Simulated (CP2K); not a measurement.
# IPEA1-xTB run of CH7AlBFSi (SMILES F[CH]([AlH2])B[SiH3])

What is the vertical ionisation energy of CH7AlBFSi at IPEA1-xTB? 

The calculation is run with CP2K 2026.2.

2 further runs of the same task are left out: 1 that didn't finish, 1 set aside as unsound or not needed.

## (1) Starting point

The species is CH7AlBFSi (12 atoms), meant as a singlet with charge 0. As SMILES, `F[CH]([AlH2])B[SiH3]`. The shape comes from a force field and isn't a relaxed structure. This is one conformer, not always the lowest.

Bond lengths: F1–C2 1.404 Å, C2–Al3 1.985 Å, C2–B4 1.576 Å, B4–Si5 1.910 Å, C2–H6 1.108 Å, Al3–H7 1.631 Å, Al3–H8 1.557 Å, B4–H9 1.246 Å, Si5–H10 1.469 Å, Si5–H11 1.439 Å, Si5–H12 1.493 Å. Some angles: F1–C2–Al3 108.0°, F1–C2–B4 109.0°, Al3–C2–B4 110.4°, C2–B4–Si5 125.9°, F1–C2–H6 109.6°, Al3–C2–H6 108.6°, B4–C2–H6 111.2°, C2–Al3–H7 119.3°, C2–Al3–H8 121.3°, C2–B4–H9 114.4°.

## (2) Energy and gradient at IPEA1-xTB

The input, run.inp:

```
&GLOBAL
   PROJECT run
   RUN_TYPE ENERGY_FORCE
   PRINT_LEVEL MEDIUM
&END GLOBAL

&FORCE_EVAL
   METHOD QS
   &DFT
      CHARGE 0
      MULTIPLICITY 1
      &QS
         METHOD XTB
         EPS_DEFAULT 1.0E-10
         &XTB
            GFN_TYPE TBLITE
            &TBLITE
               METHOD IPEA1
            &END TBLITE
            CHECK_ATOMIC_CHARGES F
         &END XTB
      &END QS
      &POISSON
         PERIODIC NONE
         POISSON_SOLVER ANALYTIC
      &END POISSON
      &SCF
         SCF_GUESS ATOMIC
         EPS_SCF 1.0E-06
         MAX_SCF 150
         ADDED_MOS 8
         &DIAGONALIZATION
            ALGORITHM STANDARD
         &END DIAGONALIZATION
         &MIXING
            METHOD DIRECT_P_MIXING
            ALPHA 0.4
         &END MIXING
         &SMEAR ON
            METHOD FERMI_DIRAC
            ELECTRONIC_TEMPERATURE [K] 300
         &END SMEAR
      &END SCF
      &PRINT
         &MOMENTS
            PERIODIC F
            REFERENCE COM
            MAX_MOMENT 1
         &END MOMENTS
         &MO ON
            ENERGIES T
            OCCUPATION_NUMBERS T
            NDIGITS 6
            &EACH
               QS_SCF 0
            &END EACH
            ADD_LAST NUMERIC
         &END MO
         &HIRSHFELD OFF
         &END HIRSHFELD
      &END PRINT
   &END DFT
   &SUBSYS
      &CELL
         ABC [angstrom] 19.7 21.3 20.7
         PERIODIC NONE
      &END CELL
      &COORD
         SCALED T
         F    0.54396954   0.55186854   0.60157246
         C    0.48768528   0.51770423   0.57930676
         Al   0.51462944   0.42810798   0.57288164
         B    0.46623350   0.54358685   0.51098309
         Si   0.52535533   0.55618310   0.43901691
         H    0.44554822   0.52171362   0.61450483
         H    0.57781726   0.40853521   0.52615217
         H    0.47947208   0.37670423   0.61457729
         H    0.40496447   0.55734742   0.50623913
         H    0.52488325   0.62329577   0.42278019
         H    0.50367513   0.51807512   0.38542271
         H    0.59503553   0.53856808   0.46075604
      &END COORD
   &END SUBSYS
   &PRINT
      &FORCES ON
      &END FORCES
   &END PRINT
&END FORCE_EVAL
```

The run is started by

```bash
OMP_NUM_THREADS=1 cp2k.psmp -i run.inp -o run.out
```

Log:

```text
CP2K| version string:                                       CP2K version 2026.2
[...]
 GLOBAL| Method name                                                        CP2K
[...]
 GLOBAL| Run type                                                   ENERGY_FORCE
[...]
                             - Atoms:                                         12
[...]
                             - Spherical basis functions:                     47
[...]
 Number of electrons:                                                         28
[...]
  *** SCF run converged in    12 steps ***
[...]
  Fermi energy:                                                -0.36073003351521
[...]
 TB_DIPOLE| Moment [Debye]         -0.96919295      -1.98657703       0.96071523
 TB_DIPOLE| Derivative [a.u.]       0.00000000       0.00000000       0.00000000
[...]
 ENERGY| Total FORCE_EVAL ( QS ) energy [hartree]            -16.461017849459285
 FORCES| Atomic forces [hartree/bohr]
 FORCES|   Atom     x               y               z               |f|
 FORCES|      1  1.14797044E-02 -1.37156905E-02  1.07202987E-02   2.08525438E-02
 FORCES|      2 -3.23798615E-02  2.16805000E-02 -1.66140975E-02   4.23618666E-02
 FORCES|      3  2.15726674E-02 -2.30980585E-02 -1.02988551E-02   3.32410395E-02
 FORCES|      4 -5.16002967E-02  1.97773118E-03  2.57432225E-02   5.76993548E-02
 FORCES|      5  3.84482480E-02  1.46443236E-02 -9.81347818E-03   4.22969070E-02
 FORCES|      6  1.46852379E-02  4.38749222E-03  9.21278564E-03   1.78824416E-02
 FORCES|      7 -2.03230684E-02  7.03114362E-03  1.66862526E-02   2.72193886E-02
 FORCES|      8  5.21890436E-03  1.05939252E-02 -6.54699070E-03   1.35030108E-02
 FORCES|      9  1.67308660E-02 -1.72850944E-02  2.17759140E-03   2.41544669E-02
 FORCES|     10  3.51252811E-03 -1.34406509E-02 -3.24958462E-03   1.42670512E-02
 FORCES|     11  4.77307619E-03  1.95655233E-03 -4.02662898E-03   6.54401209E-03
 FORCES|     12 -1.21180058E-02  5.26782617E-03 -1.39905158E-02   1.92439754E-02
 FORCES| Sum    -3.46944695E-17 -2.00360561E-16 -1.56125113E-16
[...]
```

Run time: 0.26 s. Hardware: 1 thread of Arm Neoverse V1, shared host.

## (3) The doublet cation at the same level

The input, molecule.inp:

```
&global
  project_name molecule
  run_type ENERGY_FORCE
  print_level MEDIUM
&end global
&force_eval
  method QUICKSTEP
  &dft
    charge 1
    multiplicity 2
    unrestricted_kohn_sham T
    &qs
      method XTB
      eps_default 1.0E-10
      &xtb
        gfn_type TBLITE
        &tblite
          method IPEA1
        &end tblite
        check_atomic_charges F
      &end xtb
    &end qs
    &poisson
      periodic NONE
      poisson_solver ANALYTIC
    &end poisson
    &scf
      scf_guess ATOMIC
      eps_scf 1.0E-06
      max_scf 150
      added_mos 8
      &diagonalization
        algorithm STANDARD
      &end diagonalization
      &mixing
        method DIRECT_P_MIXING
        alpha 0.4
      &end mixing
      &smear ON
        method FERMI_DIRAC
        electronic_temperature [K] 300
      &end smear
    &end scf
    &print
      &moments
        periodic F
        reference COM
        max_moment 1
      &end moments
      &mo ON
        energies T
        occupation_numbers T
        ndigits 6
        &each
          qs_scf 0
        &end each
        add_last NUMERIC
      &end mo
      &hirshfeld OFF
      &end hirshfeld
    &end print
  &end dft
  &subsys
    &cell
      abc [angstrom] 19.7 21.3 20.7
      periodic NONE
    &end cell
    &coord
      SCALED T
      F    0.54396954   0.55186854   0.60157246
      C    0.48768528   0.51770423   0.57930676
      Al   0.51462944   0.42810798   0.57288164
      B    0.46623350   0.54358685   0.51098309
      Si   0.52535533   0.55618310   0.43901691
      H    0.44554822   0.52171362   0.61450483
      H    0.57781726   0.40853521   0.52615217
      H    0.47947208   0.37670423   0.61457729
      H    0.40496447   0.55734742   0.50623913
      H    0.52488325   0.62329577   0.42278019
      H    0.50367513   0.51807512   0.38542271
      H    0.59503553   0.53856808   0.46075604
    &end coord
  &end subsys
  &print
    &forces ON
    &end forces
  &end print
&end force_eval
```

The run is started by

```bash
OMP_NUM_THREADS=1 cp2k.psmp -i molecule.inp > molecule.out 2>&1
```

Log:

```text
CP2K| version string:                                       CP2K version 2026.2
[...]
 GLOBAL| Method name                                                        CP2K
[...]
 GLOBAL| Run type                                                   ENERGY_FORCE
[...]
                             - Atoms:                                         12
[...]
                             - Spherical basis functions:                     47
[...]
 Number of electrons:                                                         14
[...]
  *** SCF run converged in    16 steps ***
[...]
  Fermi energy:                                                -0.58679538614703
[...]
 TB_DIPOLE| Moment [Debye]         -1.92444965      -1.88774892      -0.68880242
 TB_DIPOLE| Derivative [a.u.]       0.00000000       0.00000000       0.00000000
[...]
 ENERGY| Total FORCE_EVAL ( QS ) energy [hartree]            -15.950236906671755
 FORCES| Atomic forces [hartree/bohr]
 FORCES|   Atom     x               y               z               |f|
 FORCES|      1 -9.50640385E-03 -2.45438540E-02  9.10212291E-04   2.63363052E-02
 FORCES|      2 -1.53506169E-02  5.56966858E-02 -1.91994978E-02   6.08800703E-02
 FORCES|      3  2.43442969E-02 -3.71590530E-02 -7.28664938E-03   4.50170553E-02
 FORCES|      4 -5.12531309E-02 -8.04020007E-03  4.73698124E-02   7.02525969E-02
 FORCES|      5  4.25752852E-02  1.02627523E-02 -2.76312836E-02   5.17828816E-02
 FORCES|      6  1.40717098E-02 -9.13831625E-03  7.31905554E-03   1.83054750E-02
 FORCES|      7 -2.07601641E-02  1.28965329E-02  1.51543073E-02   2.87568776E-02
 FORCES|      8  3.60000994E-03  1.49226370E-02 -6.16320020E-03   1.65417715E-02
 FORCES|      9  2.30574267E-02 -7.69355599E-03 -5.15960473E-04   2.43125882E-02
 FORCES|     10 -1.77422062E-03 -8.63746161E-03  1.49019663E-03   8.94283444E-03
 FORCES|     11  2.60819796E-03 -4.88489403E-04 -5.38057227E-03   5.99932300E-03
 FORCES|     12 -1.16123901E-02  1.92232229E-03 -6.06642056E-03   1.32417667E-02
 FORCES| Sum     2.11636264E-16 -2.21177243E-17 -1.17093835E-16
[...]
```

Wall time 0.3 s (1 thread of Arm Neoverse V1, shared host).

## (4) Results

At IPEA1-xTB:

```
                                                    quantity         value
                             singlet CH7AlBFSi: total energy  -16.46102 Eh
singlet CH7AlBFSi: dipole moment (from atomic charges alone)        2.41 D
                              singlet CH7AlBFSi: HOMO energy     -11.90 eV
                              singlet CH7AlBFSi: LUMO energy      -8.92 eV
                            singlet CH7AlBFSi: HOMO–LUMO gap       2.98 eV
                 singlet CH7AlBFSi: largest force on an atom    2.967 eV/Å
                                doublet cation: total energy  -15.95024 Eh
          doublet cation: HOMO energy (highest over α and β)     -16.07 eV
           doublet cation: LUMO energy (lowest over α and β)     -15.88 eV
                    doublet cation: largest force on an atom    3.613 eV/Å
          vertical ionisation energy (to the doublet cation)     13.899 eV
```

**Reading.** The vertical ionisation energy comes to 13.90 eV (321 kcal/mol). The largest force (singlet CH7AlBFSi) is 2.97 eV/Å: the shape isn't a stationary point for this species at this level. No empirical shift is applied, and without it xTB methods put this difference several eV too high. The dipole (singlet CH7AlBFSi) comes from point charges on the atoms alone, without atomic dipoles, so it is partial.
